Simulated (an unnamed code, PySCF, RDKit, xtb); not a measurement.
# Si2NH6Br: a search for the lowest isomer, part 2 of 3

Given the formula Si2NH6Br and nothing else, which arrangement of the atoms is the most stable in the gas at 298.15 K, and what are its properties?

xtb, the unnamed code and PySCF; isolated molecules. The steps go on from the part before.

## Step 6: Ranking at PBE0-D3(BJ)/def2-SVP

| label | spin | r2SCAN-D4/def2-SVP (kcal/mol) | PBE0-D3(BJ)/def2-SVP, relaxed (kcal/mol) | time | note |
| --- | --- | --- | --- | --- | --- |
| c963a | singlet | 2.6 | 0.0 | 45 s | same minimum as c963b |
| c963b | singlet | 0.0 | 0.0 | 41 s |  |
| c585a | singlet | 9.7 | 8.4 | 27 s |  |
| c309a | singlet | 15.4 | 13.5 | 23 s |  |
| c309b | singlet | 16.9 | 14.5 | 29 s |  |

c963a: Bond lengths: N2–Si3 1.750 Å, Br1–Si4 2.243 Å, N2–Si4 1.724 Å, Si3–H5 1.494 Å, Si3–H6 1.495 Å, Si3–H7 1.491 Å, N2–H8 1.018 Å, Si4–H9 1.486 Å, Si4–H10 1.487 Å. Some angles: Si3–N2–Si4 127.7°, Br1–Si4–N2 113.3°, N2–Si3–H5 110.0°, N2–Si3–H6 112.9°, N2–Si3–H7 106.6°, Si3–N2–H8 115.8°, Si4–N2–H8 115.0°, Br1–Si4–H9 106.4°, Br1–Si4–H10 106.0°, N2–Si4–H9 108.8°.

c963b: Bond lengths: N2–Si3 1.750 Å, Br1–Si4 2.243 Å, N2–Si4 1.723 Å, Si3–H5 1.495 Å, Si3–H6 1.494 Å, Si3–H7 1.491 Å, N2–H8 1.018 Å, Si4–H9 1.485 Å, Si4–H10 1.487 Å. Some angles: Si3–N2–Si4 127.7°, Br1–Si4–N2 113.3°, N2–Si3–H5 112.8°, N2–Si3–H6 110.0°, N2–Si3–H7 106.6°, Si3–N2–H8 115.8°, Si4–N2–H8 115.1°, Br1–Si4–H9 106.4°, Br1–Si4–H10 106.0°, N2–Si4–H9 108.8°.

c585a: Bond lengths: Br1–Si3 2.266 Å, N2–Si3 1.720 Å, Si3–Si4 2.338 Å, N2–H5 1.015 Å, N2–H6 1.015 Å, Si3–H7 1.489 Å, Si4–H8 1.493 Å, Si4–H9 1.496 Å, Si4–H10 1.496 Å. Some angles: Br1–Si3–N2 114.9°, Br1–Si3–Si4 104.8°, N2–Si3–Si4 109.4°, Br1–Si3–H7 105.3°, N2–Si3–H7 107.5°, Si4–Si3–H7 115.3°, Si3–N2–H5 119.6°, Si3–N2–H6 119.5°, Si3–Si4–H8 110.0°, Si3–Si4–H9 111.2°.

c309a: Bond lengths: N2–Si3 1.731 Å, Br1–Si4 2.252 Å, Si3–Si4 2.343 Å, N2–H5 1.016 Å, N2–H6 1.014 Å, Si3–H7 1.495 Å, Si3–H8 1.503 Å, Si4–H9 1.492 Å, Si4–H10 1.493 Å. Some angles: N2–Si3–Si4 104.4°, Br1–Si4–Si3 105.0°, N2–Si3–H7 109.3°, N2–Si3–H8 117.4°, Si4–Si3–H7 111.1°, Si4–Si3–H8 107.6°, Si3–N2–H5 117.6°, Si3–N2–H6 120.3°, Br1–Si4–H9 107.1°, Br1–Si4–H10 107.4°.

## Step 7: Vibrations and thermal terms

The lowest few in one piece go on as finalists (c309b drops out). Harmonic vibrations at PBE0-D3(BJ)/def2-SVP test each finalist and give the zero-point energy and the thermal terms. The first, c963b:

File input.yaml:

```yaml
crystal:
  periodic: [false, false, false]
  atoms:
    - {symbol: Br, position_ang: [3.520275, 2.453836, -0.382722]}
    - {symbol: N, position_ang: [0.254670, 1.949365, -0.751704]}
    - {symbol: Si, position_ang: [-0.596369, 1.486573, 0.705993]}
    - {symbol: Si, position_ang: [1.782878, 1.376880, -1.305938]}
    - {symbol: H, position_ang: [-0.461887, 2.495709, 1.801151]}
    - {symbol: H, position_ang: [-2.052095, 1.315565, 0.416120]}
    - {symbol: H, position_ang: [-0.005576, 0.192520, 1.152991]}
    - {symbol: H, position_ang: [-0.083703, 2.790773, -1.213715]}
    - {symbol: H, position_ang: [1.925825, -0.051846, -0.925125]}
    - {symbol: H, position_ang: [1.894469, 1.598909, -2.772019]}
basis:
  gaussian:
    orbitals: def2-SVP
hamiltonian:
  xc: pbe0
  dispersion: d3bj
scf:
  lower_state_search: "off"
phonons: {}
```

Launch:

```console
$ dft run input.yaml --threads 2 --pin off --max-ram 4350MiB --events-out events.jsonl --progress --plain --runs-dir runs
```

Standard output (excerpt; [...] marks lines left out):

```text
Warning: RAYON_NUM_THREADS=2 ignored (pool sized by the plan → 2); use --threads N
Functional definition: PBE0
  name "PBE0"
[...]
1163 factors; integrals over basis functions are off by at most 5.3e-4 eV
[...]
mean field -87360.48586453 eV, -3210.4386404573 hartree, gradient 4.7e-6 eV, S^2 0.000000; 0 other end points of the search recorded, 0 dependent functions left out
[...]
Atom 9 at     1.894469     1.598909    -2.772019 Å, force     0.000027     0.000781    -0.000196 eV/Å
Dipole moment:    -0.384082     0.011827    -0.158533 e Å
Vibrations: 41.18 79.83 181.03 230.01 394.05 446.13 555.13 622.82 714.02 723.99 833.33 875.75 916.97 929.10 947.63 958.78 997.09 1204.15 2225.53 2234.90 2255.12 2265.13 2280.60 3609.79 cm⁻¹, zero-point energy 1.644159 eV
Checks for a lower state left out: stability, starts, cluster_reference, orbital_swaps, neighbouring_geometries, increment
```

Run time: 2.2 min. Hardware: 2 threads of Arm Neoverse V1, shared host.

## Step 8: Zero-point energy and free-energy terms

At 298.15 K and 1 atm, ideal gas, rigid rotor and harmonic oscillator:

| label | SMILES | spin | point group | lowest mode (cm⁻¹) | zero-point (kcal/mol) | G − E (kcal/mol) |
| --- | --- | --- | --- | --- | --- | --- |
| c963b | [SiH3]N[SiH2]Br | singlet | C1 | 41 | 37.9 | 16.6 |
| c585a | N[Si@H]([SiH3])Br | singlet | C1 | 88 | 38.6 | 17.5 |
| c309a | N[SiH2][SiH2]Br | singlet | C1 | 59 | 38.7 | 17.5 |

Chiral structures get −RT ln 2 for their mirror image.

## Step 9: Last filter: a higher level

Each finalist gets a single point at CCSD(T)/def2-SVP + MP2/def2-TZVPP - MP2/def2-SVP.

c963b, CCSD(T)/def2-SVP:

input.yaml, as its differences from that of step 7:

```diff
@@ -4,3 +4,3 @@
     - {symbol: Br, position_ang: [3.520275, 2.453836, -0.382722]}
-    - {symbol: N, position_ang: [0.254670, 1.949365, -0.751704]}
+    - {symbol: "N", position_ang: [0.254670, 1.949365, -0.751704]}
     - {symbol: Si, position_ang: [-0.596369, 1.486573, 0.705993]}
@@ -14,9 +14,3 @@
 basis:
-  gaussian:
-    orbitals: def2-SVP
-hamiltonian:
-  xc: pbe0
-  dispersion: d3bj
-scf:
-  lower_state_search: "off"
-phonons: {}
+  gaussian: {orbitals: def2-SVP}
+correlation: {method: ccsd_t, frozen_orbitals: {H: 0, Br: 9, "N": 1, Si: 5}}
```

Launch:

```console
$ dft run input.yaml --threads 2 --pin off --max-ram 4350MiB --events-out events.jsonl --progress --plain --runs-dir runs
```

Standard output (excerpt; [...] marks lines left out):

```text
Warning: RAYON_NUM_THREADS=2 ignored (pool sized by the plan → 2); use --threads N
Functional definition: HF
  name "HF"
[...]
1088 factors; integrals over basis functions are off by at most 1.2e-3 eV
[...]
mean field -87288.21959768 eV, -3207.7829041346 hartree, gradient 2.9e-6 eV, S^2 0.000000; 0 other end points of the search recorded, 0 dependent functions left out
20 core orbitals not correlated: weight in the atoms' cores, before any rotation towards them, 1.000 or more for the frozen orbitals, at most 0.000 for the correlated occupied ones
reference -87288.21959768 eV, -3207.7829041346 hartree; 18, 18 occupied and 74, 74 virtual orbitals, 1088 factors
second order -16.27444918 eV of doubles, -0.00000000 eV of singles
cycle   1  -16.99656422 eV  change   -7.2e-1 eV  update   8.8e-2
[...]
cycle   8  -17.53348426 eV  change   -3.6e-5 eV  update   3.1e-5
perturbative correction -0.42112071 eV, -0.0154759006 hartree
Total energy: -87306.17420266 eV, -3208.4427236973 hartree
```

Wall time 12 s (2 threads of Arm Neoverse V1, shared host).

## Step 10: c963b at MP2/def2-TZVPP

File input.yaml:

```yaml
crystal:
  periodic: [false, false, false]
  atoms:
    - symbol: Br
      position_ang: [3.520275, 2.453836, -0.382722]
    - symbol: N
      position_ang: [0.254670, 1.949365, -0.751704]
    - symbol: Si
      position_ang: [-0.596369, 1.486573, 0.705993]
    - symbol: Si
      position_ang: [1.782878, 1.376880, -1.305938]
    - symbol: H
      position_ang: [-0.461887, 2.495709, 1.801151]
    - symbol: H
      position_ang: [-2.052095, 1.315565, 0.416120]
    - symbol: H
      position_ang: [-0.005576, 0.192520, 1.152991]
    - symbol: H
      position_ang: [-0.083703, 2.790773, -1.213715]
    - symbol: H
      position_ang: [1.925825, -0.051846, -0.925125]
    - symbol: H
      position_ang: [1.894469, 1.598909, -2.772019]
basis:
  gaussian:
    orbitals: def2-TZVPP
correlation:
  method: mp2
  frozen_orbitals: {H: 0, Br: 9, "N": 1, Si: 5}
```

Launch:

```console
$ dft run input.yaml --threads 2 --pin off --max-ram 4350MiB --events-out events.jsonl --progress --plain --runs-dir runs
```

Standard output (excerpt; [...] marks lines left out):

```text
Warning: RAYON_NUM_THREADS=2 ignored (pool sized by the plan → 2); use --threads N
[... 2 set-up lines as earlier in the session ...]
[...]
1459 factors; integrals over basis functions are off by at most 9.2e-4 eV
[...]
mean field -87304.42661663 eV, -3208.3785010953 hartree, gradient 5.7e-6 eV, S^2 0.000000; 0 other end points of the search recorded, 0 dependent functions left out
20 core orbitals not correlated: weight in the atoms' cores, before any rotation towards them, 1.000 or more for the frozen orbitals, at most 0.000 for the correlated occupied ones
reference -87304.42661663 eV, -3208.3785010953 hartree; 18, 18 occupied and 209, 209 virtual orbitals, 1459 factors
second order -20.05048316 eV of doubles, -0.00000000 eV of singles
Total energy: -87324.47709978 eV, -3209.1153427606 hartree
```

It took 7.8 s on 2 threads of Arm Neoverse V1, shared host; peak memory 0.62 GiB.

## Step 11: c585a at CCSD(T)/def2-SVP

File input.yaml:

```yaml
crystal:
  periodic: [false, false, false]
  atoms:
    - symbol: Br
      position_ang: [-2.541158, 2.166484, -0.645828]
    - symbol: N
      position_ang: [0.654445, 1.150316, -0.999878]
    - symbol: Si
      position_ang: [-0.684581, 1.087597, 0.077131]
    - symbol: Si
      position_ang: [-1.355572, -1.134841, 0.351174]
    - symbol: H
      position_ang: [1.167545, 2.019052, -1.112139]
    - symbol: H
      position_ang: [0.613426, 0.642018, -1.877120]
    - symbol: H
      position_ang: [-0.285254, 1.789891, 1.327960]
    - symbol: H
      position_ang: [-2.585546, -1.196070, 1.195148]
    - symbol: H
      position_ang: [-0.274884, -1.950639, 0.986258]
    - symbol: H
      position_ang: [-1.656465, -1.699989, -1.000925]
basis:
  gaussian:
    orbitals: def2-SVP
correlation:
  method: ccsd_t
  frozen_orbitals: {H: 0, Br: 9, "N": 1, Si: 5}
```

Launch:

```console
$ dft run input.yaml --threads 2 --pin off --max-ram 4350MiB --events-out events.jsonl --progress --plain --runs-dir runs
```

Standard output (excerpt; [...] marks lines left out):

```text
Warning: RAYON_NUM_THREADS=2 ignored (pool sized by the plan → 2); use --threads N
[... 2 set-up lines as earlier in the session ...]
[...]
1094 factors; integrals over basis functions are off by at most 1.4e-3 eV
[...]
mean field -87287.52856081 eV, -3207.7575089980 hartree, gradient 3.7e-6 eV, S^2 0.000000; 0 other end points of the search recorded, 0 dependent functions left out
20 core orbitals not correlated: weight in the atoms' cores, before any rotation towards them, 1.000 or more for the frozen orbitals, at most 0.000 for the correlated occupied ones
reference -87287.52856081 eV, -3207.7575089980 hartree; 18, 18 occupied and 74, 74 virtual orbitals, 1094 factors
second order -16.34939643 eV of doubles, -0.00000000 eV of singles
cycle   1  -17.11957728 eV  change   -7.7e-1 eV  update   8.9e-2
[...]
cycle   9  -17.64768277 eV  change   -3.1e-6 eV  update   1.4e-5
perturbative correction -0.43612827 eV, -0.0160274183 hartree
Total energy: -87305.61237185 eV, -3208.4220767960 hartree
```

It took 12 s on 2 threads of Arm Neoverse V1, shared host.

## Step 12: Free energies and the winner

Energies in kcal/mol from c963b; G adds the thermal terms to the CCSD(T)/def2-SVP + MP2/def2-TZVPP - MP2/def2-SVP energy. The columns left of the relaxed level are at the tight-binding geometries.

| label | SMILES | spin | GFN2-xTB | HF/STO-3G | r2SCAN-D4/def2-SVP | PBE0-D3(BJ)/def2-SVP | HF/def2-SVP | MP2/def2-SVP | CCSD(T)/def2-SVP + MP2/def2-TZVPP - MP2/def2-SVP | G | share at equilibrium | T1 |
| --- | --- | --- | --- | --- | --- | --- | --- | --- | --- | --- | --- | --- |
| c963b | [SiH3]N[SiH2]Br | singlet | 0.0 | 0.0 | 0.0 | 0.0 | 0.0 | 0.0 | 0.0 | 0.0 | 100.0 % | 0.009 |
| c585a | N[Si@H]([SiH3])Br | singlet | 31.4 | 8.7 | 9.7 | 8.4 | 15.9 | 14.2 | 13.3 | 14.2 | < 0.1 % | 0.010 |
| c309a | N[SiH2][SiH2]Br | singlet | 29.3 | 13.7 | 15.4 | 13.5 | 20.2 | 19.2 | 17.8 | 18.7 | < 0.1 % | 0.009 |

Lowest found: c963b, `[SiH3]N[SiH2]Br`, a singlet of point group C1. Bond lengths: N2–Si3 1.750 Å, Br1–Si4 2.243 Å, N2–Si4 1.723 Å, Si3–H5 1.495 Å, Si3–H6 1.494 Å, Si3–H7 1.491 Å, N2–H8 1.018 Å, Si4–H9 1.486 Å, Si4–H10 1.487 Å. Some angles: Si3–N2–Si4 127.7°, Br1–Si4–N2 113.3°, N2–Si3–H5 112.8°, N2–Si3–H6 110.0°, N2–Si3–H7 106.6°, Si3–N2–H8 115.8°, Si4–N2–H8 115.1°, Br1–Si4–H9 106.4°, Br1–Si4–H10 106.0°, N2–Si4–H9 108.8°.

```xyz
10

Br    3.5203    2.4538   -0.3827
N     0.2547    1.9494   -0.7517
Si   -0.5964    1.4866    0.7060
Si    1.7829    1.3769   -1.3059
H    -0.4619    2.4957    1.8012
H    -2.0521    1.3156    0.4161
H    -0.0056    0.1925    1.1530
H    -0.0837    2.7908   -1.2137
H     1.9258   -0.0518   -0.9251
H     1.8945    1.5989   -2.7720
```

## Step 13: Density, orbitals and dipole (PBE0/def2-TZVPD)

File input.yaml:

```yaml
crystal:
  periodic: [false, false, false]
  atoms:
    - symbol: Br
      position_ang: [3.520275, 2.453836, -0.382722]
    - symbol: "N"
      position_ang: [0.254670, 1.949365, -0.751704]
    - symbol: Si
      position_ang: [-0.596369, 1.486573, 0.705993]
    - symbol: Si
      position_ang: [1.782878, 1.376880, -1.305938]
    - symbol: H
      position_ang: [-0.461887, 2.495709, 1.801151]
    - symbol: H
      position_ang: [-2.052095, 1.315565, 0.416120]
    - symbol: H
      position_ang: [-0.005576, 0.192520, 1.152991]
    - symbol: H
      position_ang: [-0.083703, 2.790773, -1.213715]
    - symbol: H
      position_ang: [1.925825, -0.051846, -0.925125]
    - symbol: H
      position_ang: [1.894469, 1.598909, -2.772019]
basis:
  gaussian:
    orbitals: def2-TZVPD
hamiltonian:
  xc: pbe0
output:
  forces: true
  orbitals: {seedname: orbitals}
```

Launch:

```console
$ dft run input.yaml --threads 2 --pin off --max-ram 4350MiB --events-out events.jsonl --progress --plain --runs-dir runs
```

Standard output (excerpt; [...] marks lines left out):

```text
Warning: RAYON_NUM_THREADS=2 ignored (pool sized by the plan → 2); use --threads N
[... 2 set-up lines as earlier in the session ...]
[...]
1549 factors; their error is unknown
[...]
mean field -87376.51324362 eV, -3211.0276357752 hartree, gradient 2.2e-5 eV, S^2 0.000000; 0 other end points of the search recorded, 0 dependent functions left out
[...]
reference -87376.51328816 eV, -3211.0276374120 hartree; 38, 38 occupied and 196, 196 virtual orbitals, 1549 factors
[...]
Atom 5 at    -2.052095     1.315565     0.416120 Å, force     0.146027     0.022217     0.011137 eV/Å
Atom 6 at    -0.005576     0.192520     1.152991 Å, force    -0.046016     0.124135    -0.049737 eV/Å
Atom 7 at    -0.083703     2.790773    -1.213715 Å, force     0.091102    -0.224257     0.121983 eV/Å
Atom 8 at     1.925825    -0.051846    -0.925125 Å, force    -0.010391     0.147326    -0.026310 eV/Å
Atom 9 at     1.894469     1.598909    -2.772019 Å, force     0.000751    -0.009190     0.145737 eV/Å
Dipole moment:    -0.365512     0.012942    -0.146628 e Å
```

Run time: 13 s. Hardware: 2 threads of Arm Neoverse V1, shared host; peak memory 0.78 GiB.

## Step 14: Frequencies after a tight-binding relaxation (GFN2-xTB)

File start.xyz:

```xyz
10
c963b
Br     3.520275     2.453836    -0.382722
N      0.254670     1.949365    -0.751704
Si    -0.596369     1.486573     0.705993
Si     1.782878     1.376880    -1.305938
H     -0.461887     2.495709     1.801151
H     -2.052095     1.315565     0.416120
H     -0.005576     0.192520     1.152991
H     -0.083703     2.790773    -1.213715
H      1.925825    -0.051846    -0.925125
H      1.894469     1.598909    -2.772019
```

Launch:

```console
$ xtb start.xyz --gfn 2 --ohess tight
```

Standard output (excerpt; [...] marks lines left out):

```text
[...]
         ::                     SUMMARY                     ::
         :::::::::::::::::::::::::::::::::::::::::::::::::::::
         :: total energy             -13.626946879478 Eh    ::
         :: gradient norm              0.000248294041 Eh/a0 ::
         :: HOMO-LUMO gap              5.242602263037 eV    ::
         ::.................................................::
         :: SCC energy               -13.733179890924 Eh    ::
         :: -> isotropic ES            0.045335236121 Eh    ::
         :: -> anisotropic ES         -0.004068117717 Eh    ::
         :: -> anisotropic XC         -0.018097127360 Eh    ::
         :: -> dispersion             -0.007954010669 Eh    ::
         :: repulsion energy           0.106233011446 Eh    ::
         :: add. restraining           0.000000000000 Eh    ::
         :: total charge               0.000000000000 e     ::
         :::::::::::::::::::::::::::::::::::::::::::::::::::::
[...]
          | TOTAL ENERGY              -13.626946879638 Eh   |
          | TOTAL ENTHALPY            -13.560753481808 Eh   |
          | TOTAL FREE ENERGY         -13.602827805580 Eh   |
          | GRADIENT NORM               0.000248180651 Eh/α |
[...]
```

(Continued in part 3 of 3.)
